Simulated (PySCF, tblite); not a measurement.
# C₆H₉FGeO: geometry, infrared bands and NMR shifts

What infrared bands and NMR shifts should C₆H₉FGeO (`CC#C[C@@]1(F)CO[CH2][GeH2]1`) show?

The runs use tblite 0.8.0 and PySCF 2.14.0, with density-fitted response routines of our own; the level of theory stands in each step. All values are computed, except where a source is named. Atoms count from 0, in the outputs and in this text.

## Step 1: Starting geometry

18 atoms, charge 0, multiplicity 1; geometry from: force field or distance geometry start.

Bonds of the start (Å): C0–C1 1.49, C1–C2 1.18, C2–C3 1.45, C3–F4 1.37, C3–C5 1.52, C5–O6 1.39, O6–C7 1.40, C7–Ge8 1.97, Ge8–C3 1.97, C0–H9 1.11, C0–H10 1.12, C0–H11 1.11, C5–H12 1.10, C5–H13 1.11, C7–H14 1.10, C7–H15 1.10, Ge8–H16 1.53, Ge8–H17 1.53.

## Step 2: Geometry optimisation with GFN2-xTB

What the job is given:

```
{"job": {"kind": "relax", "xc": "GFN2-xTB", "basis": "xTB"}, "charge": 0, "multiplicity": 1}
C      3.591500    -0.883800    -0.427700
C      2.246300    -0.260300    -0.335800
C      1.173300     0.236500    -0.259100
C     -0.139800     0.849700    -0.218000
F     -0.132000     2.190800     0.061500
C     -1.001800     0.606400    -1.443100
O     -2.284200     1.024100    -1.121100
C     -2.848700     0.081400    -0.254300
Ge    -1.352400    -0.111200     1.008600
H      4.091400    -0.496600    -1.335100
H      4.215200    -0.643800     0.473800
H      3.424800    -1.975900    -0.453800
H     -1.045300    -0.475000    -1.654200
H     -0.598500     1.111600    -2.343800
H     -3.703300     0.529400     0.272200
H     -3.076700    -0.873100    -0.760800
H     -0.974400    -1.576400     1.211500
H     -1.594100     0.672600     2.302800
```

On the command line:

```
OMP_NUM_THREADS=1 python probes_run.py task.json out
```

This one command runs all jobs of the session in turn.

**Question.** This job is followed by: GFN2-xTB harmonic vibrations, gas phase; GIAO PBE0/pcSseg-1 NMR shielding, non-relativistic, gas phase. Predict these results of the whole session: strongest single infrared mode (GFN2-xTB); zero-point energy (GFN2-xTB); 13C shifts against TMS (PBE0/pcSseg-1); 1H shifts against TMS (PBE0/pcSseg-1, means over atoms taken as alike); 19F shifts against CFCl3 (PBE0/pcSseg-1); 17O shifts against H2O (PBE0/pcSseg-1); 73Ge shifts against GeMe4 (PBE0/pcSseg-1).

The runs gave:

| quantity | value |
| --- | --- |
| strongest single infrared mode (GFN2-xTB) | 2032 cm⁻¹, 436 km/mol |
| zero-point energy (GFN2-xTB) | 79.6 kcal/mol |
| 13C shifts against TMS (PBE0/pcSseg-1) | 98.7, 95.5, 86.7, 81.8, 63.4, 5.2 ppm |
| 1H shifts against TMS (PBE0/pcSseg-1, means over atoms taken as alike) | 4.60, 4.56, 4.54, 4.50, 3.61, 3.28, 2.13 ppm |
| 19F shifts against CFCl3 (PBE0/pcSseg-1) | -183.4 ppm |
| 17O shifts against H2O (PBE0/pcSseg-1) | 60.8 ppm |
| 73Ge shifts against GeMe4 (PBE0/pcSseg-1) | -97 ppm |

What this shows: The optimisation took 112 steps and gained 0.527 eV; among the close pairs (by a distance rule), C3–Ge8 changed most, from 1.974 to 2.016 Å. The lowest mode is slightly imaginary (10i cm⁻¹), a soft motion within the noise of the Hessian, so the minimum is not strictly shown. The strongest single mode, at 2032 cm⁻¹, moves mainly H17. Unscaled tight-binding wavenumbers are off by several per cent, some by more. Its intensities can rank the bands wrongly. At PBE0/pcSseg-1: The widest tensor belongs to C2: span 272 ppm, with a paramagnetic part of -154 ppm. Spin-orbit coupling is left out, which matters for shieldings and couplings at and beside the heavy atoms.

Wall time with 18 atoms in the input: PBE0/pcSseg-1 NMR shielding in PySCF, 46 s, on one thread of Arm Neoverse V1. Time covers all that its run computed. The hosts were shared, so times are rough.
